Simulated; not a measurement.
# MgCd3S4: one candidate of a structure search

Where does this trial cell of MgCd3S4 go when cell and atoms are let free?

Computed with an electronic-structure code (DFT PBE, scalar-relativistic, plane waves, PAW, unless a step's input says otherwise).

## Step 1: The system as given

Symmetry: Pm-3m, No. 221, cubic system. Conventional cell: a = 5.682 Å, b = 5.682 Å, c = 5.682 Å, α = 90.00°, β = 90.00°, γ = 90.00°. Mg (site symmetry m-3m) has 6 S at 2.84 Å as nearest neighbours. Cd (site symmetry 4/mmm) is surrounded by 6 S at 2.84 Å. S (site symmetry 4/mmm) has 2 Mg at 2.84 Å and 4 Cd at 2.84 Å as nearest neighbours. S (site symmetry m-3m) is surrounded by 6 Cd at 2.84 Å.

Coordinates:

```xyz
8
Lattice="5.6818 0.0000 0.0000 0.0000 5.6818 0.0000 0.0000 0.0000 5.6818" Properties=species:S:1:pos:R:3 pbc="T T T"
Mg    0.0000    0.0000    0.0000
Cd    2.8409    0.0000    2.8409
Cd    2.8409    2.8409    0.0000
Cd    0.0000    2.8409    2.8409
S     0.0000    2.8409    0.0000
S     2.8409    2.8409    2.8409
S     0.0000    0.0000    2.8409
S     2.8409    0.0000    0.0000
```

The start is an ordering of an alloy on its end members' structure types: elements ordered on the sites of the MgS type, Cd/Mg on Mg (Pm-3m, No. 221).

## Step 2: Probe: one point on a coarse mesh

input.yaml reads:

```yaml
crystal:
  lattice:
    - [5.68183, 0.0, 0.0]
    - [0.0, 5.68183, 0.0]
    - [0.0, 0.0, 5.68183]
  atoms:
    - { symbol: Mg, position: [0.0, 0.0, 0.0] }
    - { symbol: Cd, position: [0.5, 0.0, 0.5] }
    - { symbol: Cd, position: [0.5, 0.5, 0.0] }
    - { symbol: Cd, position: [0.0, 0.5, 0.5] }
    - { symbol: S, position: [0.0, 0.5, 0.0] }
    - { symbol: S, position: [0.5, 0.5, 0.5] }
    - { symbol: S, position: [0.0, 0.0, 0.5] }
    - { symbol: S, position: [0.5, 0.0, 0.0] }
basis:
  ecutwfc: 420
kpoints:
  mp_grid: { grid: [4, 4, 4] }
hamiltonian:
  xc: pbe
scf:
  occupations: { method: gaussian, width: 0.1 }
  lower_state_search: "off"
output:
  forces: true
  stress: true
  eigenvalues: true
```

Command:

```
dft run input.yaml --threads 1 --pin off --max-ram 2560MiB --backend cpu --events-out ev --progress --plain --runs-dir out
```

The log of the run, shortened:

```text
[...]
SCF converged after 6 iterations
Free energy (F): -30300.722345 eV
[...]
E sigma→0 (E₀):  -30300.721425 eV
Entropy (-TS):   -0.001841 eV (-0.230 meV/atom)
Fermi energy:    7.118966 eV
[...]
--- Forces (eV/Å), atoms counted from 1 ---
  atom   1  Mg     0.00000000    -0.00000000    -0.00000000
  atom   2  Cd     0.00000000    -0.00000000     0.00000000
  atom   3  Cd     0.00000000    -0.00000000     0.00000000
  atom   4  Cd     0.00000000    -0.00000000     0.00000000
  atom   5  S     -0.00000000    -0.00000000     0.00000000
  atom   6  S     -0.00000000    -0.00000000     0.00000000
  atom   7  S     -0.00000000     0.00000000     0.00000000
  atom   8  S      0.00000000     0.00000000     0.00000000
[...]
--- Stress (GPa, compression-positive) ---
       -6.996513       0.000000       0.000000
        0.000000      -6.996513       0.000000
        0.000000       0.000000      -6.996513
  P = ⅓ Tr σ = -6.9965 GPa (-69.965 kbar)
--- Band table (eV; the first three rows and the last of 10) ---
[...]
```

Wall time 10 s (1 thread of AMD EPYC (Zen 3), shared host); peak memory 0.46 GiB.

From the probe: pressure -7.0 GPa, largest force 0.00 eV/Å, gap on this mesh 0.22 eV. A cheap, loose relaxation comes first.

## Step 3: Rough relaxation on the coarse mesh

Changes to input.yaml since step 2:

```diff
@@ -27 +27,6 @@
   eigenvalues: true
+relax:
+  adjacent_minimum: "off"
+  f_tol: 0.04
+  max_steps: 70
+  cell: { stress_tol: 0.4 }
```

Command:

```
dft run input.yaml --threads 1 --pin off --max-ram 2560MiB --backend cpu --events-out ev --progress --plain --runs-dir out
```

The log of the run:

```text
Warning: RAYON_NUM_THREADS=1 ignored (pool sized by the plan → 1); use --threads N
Engine: dft, x86_64-unknown-linux-gnu
Pseudopotentials: kind: paw
Pseudopotential: Mg, paw, valence charge 10, recommended cutoff 420 eV (normal), Mg.paw
Pseudopotential: Cd, paw, valence charge 20, recommended cutoff 420 eV (normal), Cd.paw
Pseudopotential: S, paw, valence charge 6, recommended cutoff 420 eV (normal), S.paw
Functional definition: PBE
  parameter kappa = 0.804
  parameter beta = 0.06672455060314922
  exchange = pbe_x(kappa = kappa, mu = beta*pi^2/3)
  correlation = pbe_c(beta = beta)
Crystal: 8 atoms, lattice volume = 183.428 Å³
Basis set: ecut = 420 eV, 3695 PW (Γ), exchange–correlation on 80×80×80 points (8 copies of the dense FFT grid, shifted against one another)
Bands: 57, of which v1, the nominal top of the filled ones, is band 47 counted from 1 (46 counted from 0)
Symmetry: 48 space group operations
Space group: Pm-3m (ITA 221), of the structure as read, at distance tolerance 5.7e-5 Å
k-points: 10 of 64
Non-local potential: Mg, projectors of the file, l = 0: 3, l = 1: 2, l = 2: 1
Non-local potential: Cd, projectors of the file, l = 0: 3, l = 1: 2, l = 2: 2, l = 3: 1
Non-local potential: S, projectors of the file, l = 0: 2, l = 1: 2, l = 2: 2
PAW form: soft (Blöchl's): semilocal exchange-correlation on the pseudo side does not see the compensation charge
PAW one-centre angular grid: Mg, 110 points (default); XC on 64 Gauss nodes
PAW one-centre angular grid: Cd, 590 points (default); XC on 64 Gauss nodes
PAW one-centre angular grid: S, 110 points (default); XC on 64 Gauss nodes
Initial density: superposition of atomic densities (neutral atoms: chi_scale 0, normalization atom), corrected by the library's trained network
Initial wavefunctions: pseudopotential atomic-orbital guess
Functional: x = pbe(κ = 0.804, μ = 0.2195149727645171), c = pbe(β = 0.06672455060314922)
SCF iter   1: F=—  HF=-30300.719938 eV  |F-HF|=—  |Δ(HF+E_count)|=         —  Δρ=7.50e-4  dr2=1.58e-3  ethr=1.77e-3  ⟨swp⟩=6.3  Hψ=2035  notcnv=0  defer=4
preconditioner: auto → Resta (q_TF=auto, 2.441 Å⁻¹)  ε∞=5.0  [insulator: Δε(μ)=0.215 eV  Ē_g=10.756 eV  σ=0.100 eV  W_gap=0.86  n_scr=32 (ndim 8)  ℏωp=21.6 eV  f_vac=0.008  D(μ)=0.36/eV (n_scr^D=0)  ε∞_Penn≈5.0]
SCF iter   2: F=—  HF=-30300.721806 eV  |F-HF|=—  |Δ(HF+E_count)|=   1.87e-3  Δρ=3.77e-4  dr2=3.57e-4  ethr=1.68e-6  ⟨swp⟩=2.1  Hψ=999  notcnv=0  defer=6
SCF iter   3: F=—  HF=-30300.721956 eV  |F-HF|=—  |Δ(HF+E_count)|=   1.50e-4  Δρ=1.71e-4  dr2=7.93e-5  ethr=3.80e-7  ⟨swp⟩=2.1  Hψ=669  notcnv=0  defer=6
SCF iter   4: F=—  HF=-30300.722342 eV  |F-HF|=—  |Δ(HF+E_count)|=   3.86e-4  Δρ=4.08e-5  dr2=4.17e-6  ethr=8.43e-8  ⟨swp⟩=2.0  Hψ=935  notcnv=0  defer=6
SCF iter   5: F=—  HF=-30300.722345 eV  |F-HF|=—  |Δ(HF+E_count)|=   2.68e-6  Δρ=1.27e-5  dr2=2.83e-7  ethr=4.44e-9  ⟨swp⟩=2.0  Hψ=965  notcnv=0  defer=6
SCF iter   6: F=-30300.722345 eV  HF=-30300.722345 eV  |F-HF|=1.57e-8  |Δ(HF+E_count)|=   5.20e-7  Δρ=2.64e-6  dr2=1.21e-8  ethr=1.06e-10  ⟨swp⟩=10.0  Hψ=2532  notcnv=0
SCF 1 converged in 6 iterations: F = -30300.722345 eV  dr2 = 1.21e-8
relax step   1: F+E_penalty+E_count = -30300.72234512 eV  Δ(F+E_penalty+E_count) = +0.000e0 eV  max|allowed force component| = 1.161e-28 eV/Å  Δτ_max = 0.0000 Å  P = -6.997 GPa  Ω = 183.428 Å³  (6 SCF iters, dr2 threshold 1.00e-7 eV, accepted)
Crystal: 8 atoms, lattice volume = 157.888 Å³
Basis set: ecut = 420 eV, 3071 PW (Γ), exchange–correlation on 80×80×80 points (8 copies of the dense FFT grid, shifted against one another)
Initial density: handed on by an earlier stage of this run
Initial wavefunctions: those handed on with the density
iter 1 solved again at ethr=4.04e-5 eV; its pass at ethr=3.10e-3 eV (dr2=3.79e-2 eV) is discarded
SCF iter   1: F=—  HF=-30301.269992 eV  |F-HF|=—  |Δ(HF+E_count)|=         —  Δρ=4.04e-3  dr2=3.64e-2  ethr=4.04e-5  ⟨swp⟩=1.6  Hψ=2446  notcnv=0
preconditioner: auto → Resta (q_TF=auto, 2.502 Å⁻¹)  ε∞=5.2  [insulator: Δε(μ)=0.283 eV  Ē_g=11.367 eV  σ=0.100 eV  W_gap=0.95  n_scr=32 (ndim 8)  ℏωp=23.3 eV  f_vac=0.000  D(μ)=0.13/eV (n_scr^D=0)  ε∞_Penn≈5.2]
SCF iter   2: F=—  HF=-30301.261005 eV  |F-HF|=—  |Δ(HF+E_count)|=   8.99e-3  Δρ=2.39e-3  dr2=1.29e-2  ethr=3.87e-5  ⟨swp⟩=1.7  Hψ=579  notcnv=0
SCF iter   3: F=—  HF=-30301.258682 eV  |F-HF|=—  |Δ(HF+E_count)|=   2.32e-3  Δρ=5.04e-4  dr2=7.11e-4  ethr=1.37e-5  ⟨swp⟩=2.0  Hψ=922  notcnv=0
SCF iter   4: F=—  HF=-30301.259058 eV  |F-HF|=—  |Δ(HF+E_count)|=   3.76e-4  Δρ=1.90e-4  dr2=5.26e-5  ethr=7.56e-7  ⟨swp⟩=2.0  Hψ=887  notcnv=0
SCF iter   5: F=—  HF=-30301.259067 eV  |F-HF|=—  |Δ(HF+E_count)|=   9.74e-6  Δρ=6.29e-5  dr2=3.38e-6  ethr=5.59e-8  ⟨swp⟩=2.0  Hψ=998  notcnv=0
SCF iter   6: F=-30301.259072 eV  HF=-30301.259072 eV  |F-HF|=1.59e-7  |Δ(HF+E_count)|=   4.60e-6  Δρ=1.04e-5  dr2=1.23e-7  ethr=8.51e-10  ⟨swp⟩=6.4  Hψ=2364  notcnv=0
SCF 2 converged in 6 iterations: F = -30301.259072 eV  dr2 = 1.23e-7
relax step   2: F+E_penalty+E_count = -30301.25907223 eV  Δ(F+E_penalty+E_count) = -5.367e-1 eV  max|allowed force component| = 7.044e-29 eV/Å  Δτ_max = 0.0000 Å  P = +1.594 GPa  Ω = 157.888 Å³  energy of the carried Pulay correction = +5.010e-3 eV  (6 SCF iters, dr2 threshold 8.00e-7 eV, accepted)
Crystal: 8 atoms, lattice volume = 162.074 Å³
Basis set: ecut = 420 eV, 3191 PW (Γ), exchange–correlation on 80×80×80 points (8 copies of the dense FFT grid, shifted against one another)
iter 1 solved again at ethr=1.64e-6 eV; its pass at ethr=3.10e-3 eV (dr2=1.54e-3 eV) is discarded
SCF iter   1: F=—  HF=-30301.273453 eV  |F-HF|=—  |Δ(HF+E_count)|=         —  Δρ=7.69e-4  dr2=1.48e-3  ethr=1.64e-6  ⟨swp⟩=2.0  Hψ=2401  notcnv=0
preconditioner: auto → Resta (q_TF=auto, 2.491 Å⁻¹)  ε∞=5.2  [insulator: Δε(μ)=0.221 eV  Ē_g=11.268 eV  σ=0.100 eV  W_gap=0.88  n_scr=32 (ndim 8)  ℏωp=23.0 eV  f_vac=0.000  D(μ)=0.30/eV (n_scr^D=0)  ε∞_Penn≈5.2]
SCF iter   2: F=—  HF=-30301.273136 eV  |F-HF|=—  |Δ(HF+E_count)|=   3.16e-4  Δρ=4.39e-4  dr2=4.98e-4  ethr=1.57e-6  ⟨swp⟩=1.3  Hψ=577  notcnv=0
SCF iter   3: F=—  HF=-30301.273337 eV  |F-HF|=—  |Δ(HF+E_count)|=   2.01e-4  Δρ=9.87e-5  dr2=2.98e-5  ethr=5.30e-7  ⟨swp⟩=2.1  Hψ=868  notcnv=0
SCF iter   4: F=-30301.273345 eV  HF=-30301.273345 eV  |F-HF|=5.15e-7  |Δ(HF+E_count)|=   7.27e-6  Δρ=2.15e-5  dr2=6.62e-7  ethr=8.51e-10  ⟨swp⟩=4.8  Hψ=2655  notcnv=0
SCF 3 converged in 4 iterations: F = -30301.273345 eV  dr2 = 6.62e-7
relax step   3: F+E_penalty+E_count = -30301.27334507 eV  Δ(F+E_penalty+E_count) = -1.427e-2 eV  max|allowed force component| = 9.360e-29 eV/Å  Δτ_max = 0.0000 Å  P = -0.387 GPa  Ω = 162.074 Å³  energy of the carried Pulay correction = +4.138e-3 eV  (4 SCF iters, dr2 threshold 8.00e-7 eV, accepted)
Initial wavefunctions: pseudopotential atomic-orbital guess (no wavefunctions were taken with the density)
iter 1 solved again at ethr=4.56e-8 eV; its pass at ethr=3.10e-3 eV (dr2=4.29e-5 eV) is discarded
SCF iter   1: F=—  HF=-30301.268696 eV  |F-HF|=—  |Δ(HF+E_count)|=         —  Δρ=2.46e-4  dr2=1.69e-5  ethr=4.56e-8  ⟨swp⟩=3.4  Hψ=3593  notcnv=0
preconditioner: auto → Resta (q_TF=auto, 2.491 Å⁻¹)  ε∞=5.2  [insulator: Δε(μ)=0.233 eV  Ē_g=11.265 eV  σ=0.100 eV  W_gap=0.90  n_scr=32 (ndim 8)  ℏωp=23.0 eV  f_vac=0.000  D(μ)=0.26/eV (n_scr^D=0)  ε∞_Penn≈5.2]
SCF iter   2: F=—  HF=-30301.268986 eV  |F-HF|=—  |Δ(HF+E_count)|=   2.90e-4  Δρ=1.13e-4  dr2=4.08e-6  ethr=1.80e-8  ⟨swp⟩=2.0  Hψ=983  notcnv=0
SCF iter   3: F=—  HF=-30301.268993 eV  |F-HF|=—  |Δ(HF+E_count)|=   7.61e-6  Δρ=3.35e-5  dr2=4.58e-7  ethr=4.34e-9  ⟨swp⟩=2.7  Hψ=816  notcnv=0
SCF iter   4: F=—  HF=-30301.268994 eV  |F-HF|=—  |Δ(HF+E_count)|=   4.04e-7  Δρ=3.39e-6  dr2=2.08e-8  ethr=4.87e-10  ⟨swp⟩=2.0  Hψ=782  notcnv=0
SCF iter   5: F=-30301.268994 eV  HF=-30301.268994 eV  |F-HF|=8.77e-10  |Δ(HF+E_count)|=   2.05e-8  Δρ=7.38e-7  dr2=1.30e-9  ethr=5.45e-12  ⟨swp⟩=5.6  Hψ=2064  notcnv=0
SCF 4 converged in 5 iterations: F = -30301.268994 eV  dr2 = 1.30e-9
relax step   4: F+E_penalty+E_count = -30301.26899361 eV  Δ(F+E_penalty+E_count) = +4.351e-3 eV  max|allowed force component| = 2.223e-28 eV/Å  Δτ_max = 0.0000 Å  P = -0.388 GPa  Ω = 162.074 Å³  stress off target by 3.88e-1 GPa  SCF on the basis re-selected at this cell (its energy is not comparable with the rows above)  (5 SCF iters)
basis re-selected at this cell: Δ(F+E_penalty+E_count) = +4.351e-3 eV, ΔP = -0.001 GPa vs the last step (what re-selecting the basis moved, of the pressure what is left beyond the Pulay correction that the steps carried, after the strain that the cell walked since its last selection, with what the two solves' SCF thresholds leave and, on support functions, any second-order correction that the steps lacked; it is no measure of the basis error at this ecutwfc). This SCF's stress stands 3.88e-1 GPa from its target on what of the cell is left free (relax.cell.stress_tol is 4.00e-1 GPa) and its largest allowed force component is 2.22e-28 eV/Å (relax.f_tol is 4.00e-2 eV/Å): within both
SCF converged after 5 iterations
Free energy (F): -30301.268994 eV
Harris-Foulkes:  -30301.268994 eV  (|F-HF|=8.77e-10)
Internal energy: -30301.267709 eV  (E = F + TS)
E sigma→0 (E₀):  -30301.268351 eV
Entropy (-TS):   -0.001285 eV (-0.161 meV/atom)
Fermi energy:    8.914683 eV
--- Per-component energies (eV) ---
  E_band       = -1696.589698
  E_kinetic    = 2017.276605
  E_local      = -12731.566238  (includes V_loc(G=0)·N_el)
  E_nonlocal   = 312.644109
  E_hartree    = 5715.960804
  E_xc         = -947.494367
  E_vxc        = -1051.961158  (∫ρ·V_xc dr)
  E_paw        = -14947.401435  (= ΣΔE_a)
  E_vpaw       = -1674.906513  (= ΣTr[D̂ρ^β])
  E_aug_tail   = 0.000043  (compensation charges beyond the density's cutoff)
  E_ewald      = -9720.687231
  E_smearing   = -0.001285  (= −TS)
  E_closure    = -0.000000  (closes the sum)
  Σ components = -30301.268994   (vs F -30301.268994, Δ=0.00e0)
--- Forces (eV/Å), atoms counted from 1 ---
  atom   1  Mg    -0.00000000    -0.00000000    -0.00000000
  atom   2  Cd     0.00000000     0.00000000     0.00000000
  atom   3  Cd    -0.00000000     0.00000000     0.00000000
  atom   4  Cd     0.00000000     0.00000000     0.00000000
  atom   5  S      0.00000000    -0.00000000    -0.00000000
  atom   6  S      0.00000000     0.00000000     0.00000000
  atom   7  S      0.00000000    -0.00000000    -0.00000000
  atom   8  S      0.00000000     0.00000000     0.00000000
  max |Σ_I F_I| component: 1.74e-28 eV/Å
--- Stress (GPa, compression-positive) ---
       -0.387776       0.000000       0.000000
        0.000000      -0.387776       0.000000
        0.000000       0.000000      -0.387776
  P = ⅓ Tr σ = -0.3878 GPa (-3.878 kbar)
--- Band table (eV; the first three rows and the last of 10) ---
  k-point 0: bands = ["-92.8296", "-92.8295", "-92.8295", "-66.8521", "-53.9060", "-53.9060", "-53.9060", "-53.9055", "-53.9055", "-53.9055", "-53.9048", "-53.9048", "-53.9048", "-33.6053", "-33.6053", "-33.6053", "-4.0184", "-3.1499", "-2.9727", "-2.9727", "1.0260", "1.0260", "1.0260", "1.1690", "1.1690", "1.2381", "1.2383", "1.2383", "1.2383", "1.4057", "1.4057", "1.4057", "1.7889", "1.7889", "2.1204", "4.5193", "4.5193", "4.5193", "6.6080", "6.6080", "6.6080", "6.6697", "6.6697", "6.6697", "8.0397", "8.0397", "8.0397", "9.0206", "9.0206", "9.5408", "10.7580", "14.2232", "14.2232", "14.2232", "17.5282", "17.5282", "17.5282"]
  k-point 1: bands = ["-92.8296", "-92.8295", "-92.8295", "-66.8521", "-53.9059", "-53.9059", "-53.9059", "-53.9055", "-53.9055", "-53.9055", "-53.9050", "-53.9049", "-53.9049", "-33.6053", "-33.6053", "-33.6053", "-3.8483", "-3.1531", "-3.0212", "-2.8887", "1.0350", "1.0579", "1.0579", "1.0584", "1.1266", "1.1832", "1.2219", "1.2219", "1.2297", "1.3306", "1.3306", "1.3918", "1.4058", "1.6528", "1.9662", "4.8058", "4.8058", "5.1243", "6.1489", "6.2817", "6.2837", "6.2837", "6.8500", "6.8500", "7.0750", "7.8430", "7.8430", "9.9794", "10.4242", "10.9245", "11.7740", "14.4362", "14.8100", "14.8100", "16.5619", "16.6678", "17.4447"]
  k-point 2: bands = ["-92.8296", "-92.8295", "-92.8295", "-66.8521", "-53.9058", "-53.9058", "-53.9056", "-53.9056", "-53.9056", "-53.9055", "-53.9052", "-53.9050", "-53.9050", "-33.6053", "-33.6053", "-33.6053", "-3.5126", "-3.3887", "-3.0010", "-2.7974", "0.9794", "0.9799", "0.9799", "1.0449", "1.1289", "1.1289", "1.1822", "1.1829", "1.1829", "1.2201", "1.2418", "1.2418", "1.4059", "1.5647", "1.9219", "5.4202", "5.4202", "5.6095", "5.6095", "5.8888", "5.9537", "6.0322", "6.0835", "7.2780", "7.2780", "7.4241", "7.4241", "11.8887", "12.0052", "12.2284", "12.7515", "14.8277", "15.3983", "15.4257", "15.5027", "15.6574", "15.7195"]
  k-point 9: bands = ["-92.8295", "-92.8295", "-92.8295", "-66.8521", "-53.9062", "-53.9060", "-53.9060", "-53.9060", "-53.9051", "-53.9051", "-53.9051", "-53.9047", "-53.9047", "-33.6053", "-33.6053", "-33.6053", "-2.9405", "-2.8830", "-2.8830", "-2.8830", "0.8107", "0.8107", "0.8107", "0.8194", "0.8194", "0.8194", "0.9119", "1.0316", "1.0316", "1.0316", "1.2596", "1.2596", "1.3378", "1.3378", "1.3378", "3.7160", "3.7160", "3.7160", "4.5573", "7.8136", "7.8136", "8.7105", "8.7105", "8.7105", "8.7878", "8.7878", "8.7878", "12.2591", "12.3399", "12.3399", "12.3399", "14.6332", "14.6332", "14.6695", "14.6695", "14.6695", "14.7852"]
--- Relaxed structure (3 steps of the walk, 3 accepted, 1 SCFs on fresh bases) ---
  F+E_penalty+E_count = -30301.26899361 eV   max|allowed force component| = 2.223e-28 eV/Å   (the final SCF, on the basis selected at the relaxed cell)
  cell:  # Å, volume = 162.0740 Å³
    - [5.452191382013098, 2.148033682430379e-50, 0.0]
    - [2.148033682430379e-50, 5.452191382013098, 0.0]
    - [0.0, 0.0, 5.452191382013098]
  atoms:
    - { symbol: Mg, position: [-2.4213219351316314e-46, -2.4436003448464536e-46, 3.917788807507414e-47] }
    - { symbol: Cd, position: [0.49999999999999994, 2.4375791530316364e-46, 0.49999999999999994] }
    - { symbol: Cd, position: [0.49999999999999994, 0.49999999999999994, -1.9267813807413583e-48] }
    - { symbol: Cd, position: [-1.4964668723757828e-46, 0.49999999999999994, 0.49999999999999994] }
    - { symbol: S, position: [-2.2671794246723235e-46, 0.49999999999999994, -2.24791161086491e-47] }
    - { symbol: S, position: [0.49999999999999994, 0.49999999999999994, 0.49999999999999994] }
    - { symbol: S, position: [-3.3975578347072493e-46, 1.5624992759449395e-46, 0.49999999999999994] }
    - { symbol: S, position: [0.49999999999999994, -4.429590111766836e-47, 8.349385983212519e-48] }
```

Run time: 47 s. Hardware: 1 thread of AMD EPYC (Zen 3), shared host; peak memory 0.48 GiB.

The steps of the relaxation:

| step | E - E(step 1) (eV/cell) | largest force component (eV/Å) | pressure (GPa) | volume (Å³) |
| --- | --- | --- | --- | --- |
| 1 | 0.0000 | 0.0000 | -7.00 | 183.43 |
| 2 | -0.5367 | 0.0000 | 1.59 | 157.89 |
| 3 | -0.5510 | 0.0000 | -0.39 | 162.07 |
| 4 | -0.5466 | 0.0000 | -0.39 | 162.07 |

Step 1 is the start. Step 4 repeats the geometry before it on a plane-wave basis chosen anew for that cell, so its energy need not be comparable with the rows above.

|  | before | after | change |
| --- | --- | --- | --- |
| a (Å) | 5.682 | 5.452 | -4.0 % |
| b (Å) | 5.682 | 5.452 | -4.0 % |
| c (Å) | 5.682 | 5.452 | -4.0 % |
| volume (Å³/atom) | 22.93 | 20.26 | -11.6 % |
| shortest distance (Å) | 2.841 | 2.726 | -4.0 % |
| space group (0.01 Å) | Pm-3m | Pm-3m | same |

Forces and stress were held to the start's 48 operations: a distortion of lower symmetry was not tested.

[end of part 1 of 2]
